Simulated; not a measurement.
# CdCuH4: what a guessed cell relaxes into

Where does this trial cell of CdCuH4 go when cell and atoms are let free?

Method: DFT PBE, scalar-relativistic, plane waves, PAW.

### Step 1. Starting point

The structure is tetragonal, space group P4/mmm (No. 123). Conventional cell: a = 3.949 Å, b = 3.949 Å, c = 6.209 Å, α = 90.00°, β = 90.00°, γ = 90.00°. Cd (site symmetry 4/mmm) is surrounded by 8 H at 3.00 Å. Cu (site symmetry 4/mmm) is surrounded by 6 H at 1.97 to 1.99 Å. H (site symmetry 4mm) is surrounded by 1 Cu at 1.99 Å. H (site symmetry mmm) has 2 Cu at 1.97 Å as nearest neighbours.

As a file:

```cif
data_structure
_symmetry_space_group_name_H-M 'P 1'
_symmetry_Int_Tables_number 1
_cell_length_a 3.9490
_cell_length_b 3.9490
_cell_length_c 6.2095
_cell_angle_alpha 90.000
_cell_angle_beta 90.000
_cell_angle_gamma 90.000
_cell_volume 96.83
loop_
_atom_site_label
_atom_site_type_symbol
_atom_site_fract_x
_atom_site_fract_y
_atom_site_fract_z
_atom_site_occupancy
Cd1 Cd 0.50000 0.50000 0.50000 1
Cu1 Cu 0.00000 0.00000 0.00000 1
H1 H 0.00000 0.00000 0.67881 1
H2 H 0.50000 0.00000 0.00000 1
H3 H 0.00000 0.50000 0.00000 1
H4 H 0.00000 0.00000 0.32119 1
```

A structure generator made this guess: perovskite family, Dion-Jacobson layers, n = 1 (P4/mmm, No. 123). Lengths come from tabulated atomic sizes and are only a guess.

### Step 2. Probe: one point on a coarse mesh

Contents of input.yaml:

```yaml
crystal:
  lattice:
    - [3.948972, 0.0, 0.0]
    - [0.0, 3.948972, 0.0]
    - [0.0, 0.0, 6.20946813]
  atoms:
    - { symbol: Cd, position: [0.5, 0.5, 0.5] }
    - { symbol: Cu, position: [0.0, 0.0, 0.0] }
    - { symbol: H, position: [0.0, 0.0, 0.67880819] }
    - { symbol: H, position: [0.5, 0.0, 0.0] }
    - { symbol: H, position: [0.0, 0.5, 0.0] }
    - { symbol: H, position: [0.0, 0.0, 0.32119181] }
basis:
  ecutwfc: 420
kpoints:
  mp_grid: { grid: [4, 4, 4] }
hamiltonian:
  xc: pbe
scf:
  occupations: { method: gaussian, width: 0.1 }
  lower_state_search: "off"
output:
  forces: true
  stress: true
  eigenvalues: true
```

On the command line:

```console
dft run input.yaml --threads 1 --pin off --max-ram 2048MiB --backend cpu --events-out ev --progress --plain --runs-dir out
```

What it wrote, cut to the lines that bear on the results:

```text
[...]
SCF converged after 11 iterations
Free energy (F): -14937.496910 eV
[...]
E sigma→0 (E₀):  -14937.481514 eV
Entropy (-TS):   -0.030793 eV (-5.132 meV/atom)
Fermi energy:    2.563108 eV
[...]
--- Forces (eV/Å), atoms counted from 1 ---
  atom   1  Cd     0.00000000     0.00000000     0.00000000
  atom   2  Cu     0.00000000    -0.00000000     0.00000000
  atom   3  H     -0.00000000     0.00000000     1.04420723
  atom   4  H      0.00000000     0.00000000     0.00000000
  atom   5  H     -0.00000000    -0.00000000     0.00000000
  atom   6  H     -0.00000000     0.00000000    -1.04420723
[...]
--- Stress (GPa, compression-positive) ---
      -11.405996       0.000000       0.000000
        0.000000     -11.405996       0.000000
        0.000000       0.000000     -11.152590
  P = ⅓ Tr σ = -11.3215 GPa (-113.215 kbar)
--- Band table (eV; the first three rows and the last of 18) ---
  k-point 0: bands = ["-109.8858", "-99.2477", "-67.3178", "-67.1974", "-67.1974", "-60.3196", "-60.3100", "-60.3100", "-5.2088", "-5.1599", "-5.0618", "-5.0618", "-5.0334", "-3.3435", "-1.2050", "-0.8549", "0.2825", "0.2825", "0.3821", "0.7427", "0.9517", "4.5712", "4.7000", "8.0436", [...]
[...]
```

Wall time 1.9 s (1 thread of Intel Xeon 6975P-C (Granite Rapids), shared host); peak memory 0.4 GiB.

The probe gives pressure -11.3 GPa, largest force 1.04 eV/Å, gap on this mesh none (metal). A guess like this is first relaxed loosely on the coarse mesh.

### Step 3. Coarse relaxation

Edit input.yaml of step 2 so:

```diff
@@ -25 +25,6 @@
   eigenvalues: true
+relax:
+  adjacent_minimum: "off"
+  f_tol: 0.04
+  max_steps: 70
+  cell: { stress_tol: 0.4 }
```

On the command line:

```console
dft run input.yaml --threads 1 --pin off --max-ram 2048MiB --backend cpu --events-out ev --progress --plain --runs-dir out
```

What it wrote:

```text
Warning: RAYON_NUM_THREADS=1 ignored (pool sized by the plan → 1); use --threads N
Engine: dft, x86_64-unknown-linux-gnu
Pseudopotentials: kind: paw
Pseudopotential: Cd, paw, valence charge 20, recommended cutoff 420 eV (normal), Cd.paw
Pseudopotential: Cu, paw, valence charge 19, recommended cutoff 420 eV (normal), Cu.paw
Pseudopotential: H, paw, valence charge 1, recommended cutoff 420 eV (normal), H.paw
Functional definition: PBE
  parameter kappa = 0.804
  parameter beta = 0.06672455060314922
  exchange = pbe_x(kappa = kappa, mu = beta*pi^2/3)
  correlation = pbe_c(beta = beta)
Crystal: 6 atoms, lattice volume = 96.833 Å³
Basis set: ecut = 420 eV, 1893 PW (Γ), exchange–correlation on 54×54×90 points (8 copies of the dense FFT grid, shifted against one another)
Bands: 28, of which v1, the nominal top of the filled ones, is band 22 counted from 1 (21 counted from 0)
Symmetry: 16 space group operations
Space group: P4/mmm (ITA 123), of the structure as read, at distance tolerance 4.6e-5 Å
k-points: 18 of 64
Non-local potential: Cd, projectors of the file, l = 0: 3, l = 1: 2, l = 2: 2, l = 3: 1
Non-local potential: Cu, projectors of the file, l = 0: 3, l = 1: 2, l = 2: 3, l = 3: 1
Non-local potential: H, projectors of the file, l = 0: 2, l = 1: 1
PAW form: soft (Blöchl's): semilocal exchange-correlation on the pseudo side does not see the compensation charge
PAW one-centre angular grid: Cd, 590 points (default); XC on 64 Gauss nodes
PAW one-centre angular grid: Cu, 590 points (default); XC on 64 Gauss nodes
PAW one-centre angular grid: H, 110 points (default); XC on 64 Gauss nodes
Initial density: superposition of atomic densities (neutral atoms: chi_scale 0, normalization atom), corrected by the library's trained network
Initial wavefunctions: pseudopotential atomic-orbital guess
Functional: x = pbe(κ = 0.804, μ = 0.2195149727645171), c = pbe(β = 0.06672455060314922)
SCF iter   1: F=—  HF=-14937.532794 eV  |F-HF|=—  |Δ(HF+E_count)|=         —  Δρ=1.18e-2  dr2=3.74e-1  ethr=1.77e-3  ⟨swp⟩=5.8  Hψ=2118  notcnv=0  defer=3
preconditioner: auto → LDOS  [metal: Δε(μ)=0.040 eV  Ē_g=9.095 eV  σ=0.100 eV  W_gap=0.21  n_scr=20 (ndim 8)  ℏωp=19.6 eV  f_vac=0.058  D(μ)=4.93/eV (n_scr^D=44)  β→1.0]
SCF iter   2: F=—  HF=-14937.501269 eV  |F-HF|=—  |Δ(HF+E_count)|=   3.15e-2  Δρ=4.07e-3  dr2=2.50e-2  ethr=8.70e-4  ⟨swp⟩=2.0  Hψ=701  notcnv=0  defer=19
SCF iter   3: F=—  HF=-14937.501691 eV  |F-HF|=—  |Δ(HF+E_count)|=   4.22e-4  Δρ=6.93e-3  dr2=4.29e-2  ethr=5.81e-5  ⟨swp⟩=2.0  Hψ=888  notcnv=0  defer=19
SCF iter   4: F=—  HF=-14937.498909 eV  |F-HF|=—  |Δ(HF+E_count)|=   2.78e-3  Δρ=4.49e-3  dr2=1.43e-2  ethr=5.81e-5  ⟨swp⟩=2.0  Hψ=850  notcnv=0  defer=19
SCF iter   5: F=—  HF=-14937.497559 eV  |F-HF|=—  |Δ(HF+E_count)|=   1.35e-3  Δρ=2.67e-3  dr2=5.88e-3  ethr=3.33e-5  ⟨swp⟩=1.0  Hψ=648  notcnv=0  defer=16
SCF iter   6: F=—  HF=-14937.496951 eV  |F-HF|=—  |Δ(HF+E_count)|=   6.08e-4  Δρ=7.49e-4  dr2=4.79e-4  ethr=1.37e-5  ⟨swp⟩=1.0  Hψ=477  notcnv=0  defer=16
SCF iter   7: F=—  HF=-14937.496914 eV  |F-HF|=—  |Δ(HF+E_count)|=   3.77e-5  Δρ=1.10e-4  dr2=8.07e-6  ethr=1.11e-6  ⟨swp⟩=2.1  Hψ=548  notcnv=0  defer=16
SCF iter   8: F=—  HF=-14937.496909 eV  |F-HF|=—  |Δ(HF+E_count)|=   4.31e-6  Δρ=3.93e-5  dr2=1.36e-6  ethr=1.88e-8  ⟨swp⟩=2.0  Hψ=753  notcnv=0  defer=16
SCF iter   9: F=—  HF=-14937.496910 eV  |F-HF|=—  |Δ(HF+E_count)|=   8.09e-7  Δρ=2.54e-5  dr2=5.34e-7  ethr=3.16e-9  ⟨swp⟩=2.0  Hψ=612  notcnv=0  defer=16
SCF iter  10: F=—  HF=-14937.496910 eV  |F-HF|=—  |Δ(HF+E_count)|=   5.87e-8  Δρ=2.74e-5  dr2=6.19e-7  ethr=1.24e-9  ⟨swp⟩=1.0  Hψ=477  notcnv=0  defer=16
SCF iter  11: F=-14937.496910 eV  HF=-14937.496910 eV  |F-HF|=4.99e-8  |Δ(HF+E_count)|=   5.54e-8  Δρ=8.10e-6  dr2=5.34e-8  ethr=2.33e-10  ⟨swp⟩=7.6  Hψ=1927  notcnv=0
SCF 1 converged in 11 iterations: F = -14937.496910 eV  dr2 = 5.34e-8
relax step   1: F+E_penalty+E_count = -14937.49691015 eV  Δ(F+E_penalty+E_count) = +0.000e0 eV  max|allowed force component| = 1.044e0 eV/Å  Δτ_max = 0.0000 Å  P = -11.322 GPa  Ω = 96.833 Å³  (11 SCF iters, dr2 threshold 1.00e-7 eV, accepted)
Crystal: 6 atoms, lattice volume = 84.129 Å³
Basis set: ecut = 420 eV, 1635 PW (Γ), exchange–correlation on 54×54×90 points (8 copies of the dense FFT grid, shifted against one another)
Initial density: handed on by an earlier stage of this run
Initial wavefunctions: those handed on with the density
SCF iter   1: F=—  HF=-14938.923754 eV  |F-HF|=—  |Δ(HF+E_count)|=         —  Δρ=6.27e-2  dr2=2.71e0  ethr=3.10e-3  ⟨swp⟩=5.4  Hψ=1903  notcnv=0
preconditioner: auto → LDOS  [metal: Δε(μ)=0.048 eV  Ē_g=9.486 eV  σ=0.100 eV  W_gap=0.26  n_scr=20 (ndim 8)  ℏωp=21.0 eV  f_vac=0.030  D(μ)=3.80/eV (n_scr^D=36)  β→1.0]
SCF iter   2: F=—  HF=-14938.701903 eV  |F-HF|=—  |Δ(HF+E_count)|=   2.22e-1  Δρ=2.88e-2  dr2=4.28e-1  ethr=3.10e-3  ⟨swp⟩=2.0  Hψ=872  notcnv=0  defer=29
SCF iter   3: F=—  HF=-14938.690229 eV  |F-HF|=—  |Δ(HF+E_count)|=   1.17e-2  Δρ=2.07e-2  dr2=3.06e-1  ethr=9.95e-4  ⟨swp⟩=2.0  Hψ=1010  notcnv=0  defer=30
SCF iter   4: F=—  HF=-14938.670141 eV  |F-HF|=—  |Δ(HF+E_count)|=   2.01e-2  Δρ=7.12e-3  dr2=6.23e-2  ethr=7.11e-4  ⟨swp⟩=2.0  Hψ=573  notcnv=0  defer=30
SCF iter   5: F=—  HF=-14938.666919 eV  |F-HF|=—  |Δ(HF+E_count)|=   3.22e-3  Δρ=5.20e-3  dr2=2.20e-2  ethr=1.45e-4  ⟨swp⟩=1.0  Hψ=620  notcnv=0  defer=30
SCF iter   6: F=—  HF=-14938.663319 eV  |F-HF|=—  |Δ(HF+E_count)|=   3.60e-3  Δρ=2.41e-3  dr2=4.14e-3  ethr=5.11e-5  ⟨swp⟩=2.1  Hψ=611  notcnv=0  defer=30
SCF iter   7: F=—  HF=-14938.662627 eV  |F-HF|=—  |Δ(HF+E_count)|=   6.93e-4  Δρ=5.06e-4  dr2=1.81e-4  ethr=9.63e-6  ⟨swp⟩=2.9  Hψ=897  notcnv=0  defer=29
SCF iter   8: F=—  HF=-14938.662648 eV  |F-HF|=—  |Δ(HF+E_count)|=   2.19e-5  Δρ=5.03e-4  dr2=2.23e-4  ethr=4.20e-7  ⟨swp⟩=2.4  Hψ=807  notcnv=0  defer=29
SCF iter   9: F=—  HF=-14938.662632 eV  |F-HF|=—  |Δ(HF+E_count)|=   1.66e-5  Δρ=1.35e-4  dr2=1.69e-5  ethr=4.20e-7  ⟨swp⟩=1.2  Hψ=529  notcnv=0  defer=29
SCF iter  10: F=—  HF=-14938.662631 eV  |F-HF|=—  |Δ(HF+E_count)|=   1.03e-6  Δρ=4.35e-5  dr2=2.69e-6  ethr=3.93e-8  ⟨swp⟩=1.1  Hψ=476  notcnv=0  defer=29
SCF iter  11: F=-14938.662630 eV  HF=-14938.662630 eV  |F-HF|=4.40e-8  |Δ(HF+E_count)|=   3.53e-7  Δρ=7.88e-6  dr2=7.74e-8  ethr=1.40e-9  ⟨swp⟩=8.4  Hψ=2007  notcnv=0
SCF 2 converged in 11 iterations: F = -14938.662630 eV  dr2 = 7.74e-8
relax step   2: F+E_penalty+E_count = -14938.66263041 eV  Δ(F+E_penalty+E_count) = -1.166e0 eV  max|allowed force component| = 1.164e0 eV/Å  Δτ_max = 0.1224 Å  P = -10.608 GPa  Ω = 84.129 Å³  energy of the carried Pulay correction = +8.390e-3 eV  (11 SCF iters, dr2 threshold 6.00e-7 eV, accepted)
Crystal: 6 atoms, lattice volume = 73.664 Å³
Basis set: ecut = 420 eV, 1455 PW (Γ), exchange–correlation on 54×54×90 points (8 copies of the dense FFT grid, shifted against one another)
SCF iter   1: F=—  HF=-14939.776483 eV  |F-HF|=—  |Δ(HF+E_count)|=         —  Δρ=5.90e-2  dr2=1.88e0  ethr=3.10e-3  ⟨swp⟩=5.0  Hψ=1869  notcnv=0
preconditioner: auto → LDOS  [metal: Δε(μ)=0.003 eV  Ē_g=10.296 eV  σ=0.100 eV  W_gap=0.02  n_scr=20 (ndim 8)  ℏωp=22.5 eV  f_vac=0.020  D(μ)=3.38/eV (n_scr^D=36)  β→1.0]
SCF iter   2: F=—  HF=-14939.628680 eV  |F-HF|=—  |Δ(HF+E_count)|=   1.48e-1  Δρ=3.04e-2  dr2=3.03e-1  ethr=3.10e-3  ⟨swp⟩=2.0  Hψ=965  notcnv=0  defer=36
SCF iter   3: F=—  HF=-14939.568966 eV  |F-HF|=—  |Δ(HF+E_count)|=   5.97e-2  Δρ=2.09e-2  dr2=2.73e-1  ethr=7.05e-4  ⟨swp⟩=2.0  Hψ=1077  notcnv=0  defer=36
SCF iter   4: F=—  HF=-14939.540048 eV  |F-HF|=—  |Δ(HF+E_count)|=   2.89e-2  Δρ=7.76e-3  dr2=3.67e-2  ethr=6.34e-4  ⟨swp⟩=2.0  Hψ=570  notcnv=0  defer=35
SCF iter   5: F=—  HF=-14939.536251 eV  |F-HF|=—  |Δ(HF+E_count)|=   3.80e-3  Δρ=2.58e-3  dr2=4.20e-3  ethr=8.54e-5  ⟨swp⟩=1.4  Hψ=623  notcnv=0  defer=34
SCF iter   6: F=—  HF=-14939.535685 eV  |F-HF|=—  |Δ(HF+E_count)|=   5.66e-4  Δρ=1.12e-3  dr2=6.13e-4  ethr=9.76e-6  ⟨swp⟩=2.0  Hψ=702  notcnv=0  defer=34
SCF iter   7: F=—  HF=-14939.535473 eV  |F-HF|=—  |Δ(HF+E_count)|=   2.12e-4  Δρ=3.44e-4  dr2=8.60e-5  ethr=1.43e-6  ⟨swp⟩=2.0  Hψ=707  notcnv=0  defer=34
SCF iter   8: F=—  HF=-14939.535493 eV  |F-HF|=—  |Δ(HF+E_count)|=   2.05e-5  Δρ=6.02e-5  dr2=1.83e-6  ethr=2.00e-7  ⟨swp⟩=2.0  Hψ=535  notcnv=0  defer=34
SCF iter   9: F=-14939.535494 eV  HF=-14939.535494 eV  |F-HF|=8.16e-8  |Δ(HF+E_count)|=   3.65e-7  Δρ=1.53e-5  dr2=1.46e-7  ethr=1.40e-9  ⟨swp⟩=8.7  Hψ=2089  notcnv=0
SCF 3 converged in 9 iterations: F = -14939.535494 eV  dr2 = 1.46e-7
relax step   3: F+E_penalty+E_count = -14939.53549351 eV  Δ(F+E_penalty+E_count) = -8.729e-1 eV  max|allowed force component| = 1.988e-2 eV/Å  Δτ_max = 0.1950 Å  P = -5.977 GPa  Ω = 73.664 Å³  energy of the carried Pulay correction = +1.624e-2 eV  (9 SCF iters, dr2 threshold 6.00e-7 eV, accepted)
[... 14 lines left out ...]
relax step   4: F+E_penalty+E_count = -14939.89835653 eV  Δ(F+E_penalty+E_count) = -3.629e-1 eV  max|allowed force component| = 1.840e-1 eV/Å  Δτ_max = 0.0100 Å  P = -2.636 GPa  Ω = 66.101 Å³  energy of the carried Pulay correction = +2.255e-2 eV  (9 SCF iters, dr2 threshold 6.00e-7 eV, accepted)
[... 14 lines left out ...]
relax step   5: F+E_penalty+E_count = -14940.07105831 eV  Δ(F+E_penalty+E_count) = -1.727e-1 eV  max|allowed force component| = 1.293e-1 eV/Å  Δτ_max = 0.0071 Å  P = +0.797 GPa  Ω = 60.777 Å³  energy of the carried Pulay correction = +2.735e-2 eV  (9 SCF iters, dr2 threshold 6.00e-7 eV, accepted)
[... 14 lines left out ...]
relax step   6: F+E_penalty+E_count = -14940.07540287 eV  Δ(F+E_penalty+E_count) = -4.345e-3 eV  max|allowed force component| = 4.510e-2 eV/Å  Δτ_max = 0.0042 Å  P = -0.157 GPa  Ω = 61.809 Å³  energy of the carried Pulay correction = +2.640e-2 eV  (9 SCF iters, dr2 threshold 6.00e-7 eV, accepted)
[... 14 lines left out ...]
relax step   7: F+E_penalty+E_count = -14940.07702814 eV  Δ(F+E_penalty+E_count) = -1.625e-3 eV  max|allowed force component| = 3.519e-2 eV/Å  Δτ_max = 0.0132 Å  P = -0.056 GPa  Ω = 61.418 Å³  energy of the carried Pulay correction = +2.676e-2 eV  (9 SCF iters, dr2 threshold 1.27e-7 eV, accepted)
Basis set: ecut = 420 eV, 1213 PW (Γ), exchange–correlation on 48×48×90 points (8 copies of the dense FFT grid, shifted against one another)
Initial wavefunctions: pseudopotential atomic-orbital guess (no wavefunctions were taken with the density)
iter 1 solved again at ethr=1.10e-7 eV; its pass at ethr=3.10e-3 eV (dr2=4.73e-5 eV) is discarded
SCF iter   1: F=—  HF=-14940.066437 eV  |F-HF|=—  |Δ(HF+E_count)|=         —  Δρ=7.01e-4  dr2=3.87e-5  ethr=1.10e-7  ⟨swp⟩=2.9  Hψ=3255  notcnv=0
preconditioner: auto → LDOS  [metal: Δε(μ)=0.040 eV  Ē_g=11.527 eV  σ=0.100 eV  W_gap=0.22  n_scr=16 (ndim 8)  ℏωp=24.6 eV  f_vac=0.022  D(μ)=3.66/eV (n_scr^D=38)  β→1.0]
SCF iter   2: F=—  HF=-14940.066712 eV  |F-HF|=—  |Δ(HF+E_count)|=   2.75e-4  Δρ=1.25e-3  dr2=8.62e-4  ethr=9.01e-8  ⟨swp⟩=2.0  Hψ=896  notcnv=0  recentre
SCF iter   3: F=—  HF=-14940.066608 eV  |F-HF|=—  |Δ(HF+E_count)|=   1.04e-4  Δρ=5.61e-4  dr2=1.92e-4  ethr=9.01e-8  ⟨swp⟩=2.0  Hψ=892  notcnv=0
SCF iter   4: F=—  HF=-14940.066623 eV  |F-HF|=—  |Δ(HF+E_count)|=   1.56e-5  Δρ=5.44e-4  dr2=1.35e-4  ethr=9.01e-8  ⟨swp⟩=2.0  Hψ=615  notcnv=0
SCF iter   5: F=—  HF=-14940.066613 eV  |F-HF|=—  |Δ(HF+E_count)|=   1.04e-5  Δρ=9.96e-5  dr2=4.18e-6  ethr=9.01e-8  ⟨swp⟩=2.0  Hψ=691  notcnv=0
SCF iter   6: F=—  HF=-14940.066636 eV  |F-HF|=—  |Δ(HF+E_count)|=   2.29e-5  Δρ=6.36e-5  dr2=1.73e-6  ethr=9.71e-9  ⟨swp⟩=2.1  Hψ=592  notcnv=0
SCF iter   7: F=—  HF=-14940.066636 eV  |F-HF|=—  |Δ(HF+E_count)|=   1.79e-7  Δρ=2.02e-5  dr2=1.98e-7  ethr=4.02e-9  ⟨swp⟩=1.9  Hψ=591  notcnv=0
SCF iter   8: F=—  HF=-14940.066636 eV  |F-HF|=—  |Δ(HF+E_count)|=   2.18e-8  Δρ=7.40e-6  dr2=2.35e-8  ethr=4.61e-10  ⟨swp⟩=1.8  Hψ=542  notcnv=0
SCF iter   9: F=-14940.066636 eV  HF=-14940.066636 eV  |F-HF|=2.36e-11  |Δ(HF+E_count)|=  6.80e-10  Δρ=8.09e-7  dr2=3.71e-10  ethr=8.93e-12  ⟨swp⟩=2.9  Hψ=1719  notcnv=0
SCF 8 converged in 9 iterations: F = -14940.066636 eV  dr2 = 3.71e-10
relax step   8: F+E_penalty+E_count = -14940.06663554 eV  Δ(F+E_penalty+E_count) = +1.039e-2 eV  max|allowed force component| = 3.548e-2 eV/Å  Δτ_max = 0.0000 Å  P = -0.185 GPa  Ω = 61.418 Å³  stress off target by 2.40e-1 GPa  SCF on the basis re-selected at this cell (its energy is not comparable with the rows above)  (9 SCF iters)
basis re-selected at this cell: Δ(F+E_penalty+E_count) = +1.039e-2 eV, ΔP = -0.128 GPa vs the last step (what re-selecting the basis moved, of the pressure what is left beyond the Pulay correction that the steps carried, after the strain that the cell walked since its last selection, with what the two solves' SCF thresholds leave and, on support functions, any second-order correction that the steps lacked; it is no measure of the basis error at this ecutwfc). The dense FFT grid was sized anew with the basis: this SCF ran on 24×24×45 points, the steps before it on 27×27×45, so part of this shift can come from that change (see relax.cell in the input reference). This SCF's stress stands 2.40e-1 GPa from its target on what of the cell is left free (relax.cell.stress_tol is 4.00e-1 GPa) and its largest allowed force component is 3.55e-2 eV/Å (relax.f_tol is 4.00e-2 eV/Å): within both
SCF converged after 9 iterations
Free energy (F): -14940.066636 eV
Harris-Foulkes:  -14940.066636 eV  (|F-HF|=2.36e-11)
Internal energy: -14940.048315 eV  (E = F + TS)
E sigma→0 (E₀):  -14940.057476 eV
Entropy (-TS):   -0.018320 eV (-3.053 meV/atom)
Fermi energy:    7.463620 eV
--- Per-component energies (eV) ---
  E_band       = -1071.067631
  E_kinetic    = 854.905599
  E_local      = -9003.295816  (includes V_loc(G=0)·N_el)
  E_nonlocal   = 417.051513
  E_hartree    = 4009.658744
  E_xc         = -301.108986
  E_vxc        = -382.163420  (∫ρ·V_xc dr)
  E_paw        = -5738.329492  (= ΣΔE_a)
  E_vpaw       = -976.877213  (= ΣTr[D̂ρ^β])
  E_aug_tail   = -0.004397  (compensation charges beyond the density's cutoff)
  E_ewald      = -5178.925482
  E_smearing   = -0.018320  (= −TS)
  E_closure    = -0.000000  (closes the sum)
  Σ components = -14940.066636   (vs F -14940.066636, Δ=0.00e0)
--- Forces (eV/Å), atoms counted from 1 ---
  atom   1  Cd     0.00000000     0.00000000     0.00000000
  atom   2  Cu     0.00000000     0.00000000     0.00000000
  atom   3  H      0.00000000     0.00000000    -0.03547878
  atom   4  H      0.00000000     0.00000000     0.00000000
  atom   5  H      0.00000000     0.00000000     0.00000000
  atom   6  H      0.00000000     0.00000000     0.03547878
  max |Σ_I F_I| component: 1.23e-32 eV/Å
--- Stress (GPa, compression-positive) ---
       -0.240440       0.000000       0.000000
        0.000000      -0.240440       0.000000
        0.000000       0.000000      -0.073003
  P = ⅓ Tr σ = -0.1846 GPa (-1.846 kbar)
--- Band table (eV; the first three rows and the last of 18) ---
  k-point 0: bands = ["-106.6123", "-94.6204", "-63.9500", "-63.9465", "-63.9465", "-55.6885", "-55.6736", "-55.6736", "-1.8561", "-1.0571", "-0.8701", "-0.3441", "-0.3441", "-0.2055", "1.0930", "1.1708", "2.9404", "3.6863", "3.6863", "3.7787", "4.3696", "11.7343", "11.8890", "14.8420", "14.9629", "14.9629", "16.7265", "18.4789"]
  k-point 1: bands = ["-106.6123", "-94.6204", "-63.9500", "-63.9465", "-63.9465", "-55.6885", "-55.6736", "-55.6736", "-1.7185", "-1.0563", "-0.8682", "-0.3438", "-0.3438", "-0.2055", "0.9110", "1.1695", "2.1131", "3.6838", "3.6838", "3.7787", "5.9432", "10.8409", "11.7320", "14.8553", "15.2398", "15.2398", "15.5644", "17.6206"]
  k-point 2: bands = ["-106.6123", "-94.6204", "-63.9500", "-63.9465", "-63.9465", "-55.6885", "-55.6736", "-55.6736", "-1.5454", "-1.0555", "-0.8690", "-0.3435", "-0.3435", "-0.2055", "0.6111", "1.1683", "1.7829", "3.6813", "3.6813", "3.7786", "8.2351", "8.6378", "11.7298", "14.8704", "15.0965", "15.7416", "15.7416", "16.7217"]
  k-point 17: bands = ["-106.6119", "-94.6191", "-63.9511", "-63.9511", "-63.9496", "-55.6866", "-55.6866", "-55.6865", "-1.0722", "-0.6547", "-0.6547", "-0.3091", "0.0392", "2.1527", "3.1720", "3.4041", "3.4041", "3.5924", "3.8789", "3.8789", "5.2647", "5.8072", "9.6839", "9.6839", "10.0717", "12.2384", "14.5987", "16.8677"]
--- Relaxed structure (7 steps of the walk, 7 accepted, 1 SCFs on fresh bases) ---
  F+E_penalty+E_count = -14940.06663554 eV   max|allowed force component| = 3.548e-2 eV/Å   (the final SCF, on the basis selected at the relaxed cell)
  cell:  # Å, volume = 61.4180 Å³
    - [3.193110281116611, -2.7017027259634573e-33, 0.0]
    - [-5.351648694724549e-33, 3.193110281116611, 0.0]
    - [0.0, 0.0, 6.02375900334194]
  atoms:
    - { symbol: Cd, position: [0.5, 0.5, 0.5] }
    - { symbol: Cu, position: [3.581450181170546e-33, -1.3147928578100805e-34, 7.449799519740002e-19] }
    - { symbol: H, position: [4.9938870571164185e-34, -4.815522608086971e-35, 0.7289441380487258] }
    - { symbol: H, position: [0.5, 3.7883592923588714e-35, 7.449799519740002e-19] }
    - { symbol: H, position: [-3.344329450355787e-33, 0.5, 7.449799519740002e-19] }
    - { symbol: H, position: [2.3991486904610667e-34, -1.022003685471355e-35, 0.2710558619512741] }
```

It took 17 s on 1 thread of Intel Xeon 6975P-C (Granite Rapids), shared host; peak memory 0.42 GiB.

Step by step:

```
step  E - E(step 1) (eV/cell)  largest force component (eV/Å)  pressure (GPa)  volume (Å³)
   1                   0.0000                          1.0442          -11.32        96.83
   2                  -1.1657                          1.1639          -10.61        84.13
   3                  -2.0386                          0.0199           -5.98        73.66
   4                  -2.4014                          0.1840           -2.64        66.10
   5                  -2.5741                          0.1293            0.80        60.78
   6                  -2.5785                          0.0451           -0.16        61.81
   7                  -2.5801                          0.0352           -0.06        61.42
   8                  -2.5697                          0.0355           -0.18        61.42
```

Step 1 is the start. Step 8 repeats the geometry before it on a plane-wave basis chosen anew for that cell, so its energy need not be comparable with the rows above.

|  | before | after | change |
| --- | --- | --- | --- |
| a (Å) | 3.949 | 3.193 | -19.1 % |
| b (Å) | 3.949 | 3.193 | -19.1 % |
| c (Å) | 6.209 | 6.024 | -3.0 % |
| volume (Å³/atom) | 16.14 | 10.24 | -36.6 % |
| shortest distance (Å) | 1.974 | 1.597 | -19.1 % |
| space group (0.01 Å) | P4/mmm | P4/mmm | same |

Forces and stress were held to the start's 16 operations: a distortion of lower symmetry was not tested.

(Part 1 of 3 ends here.)
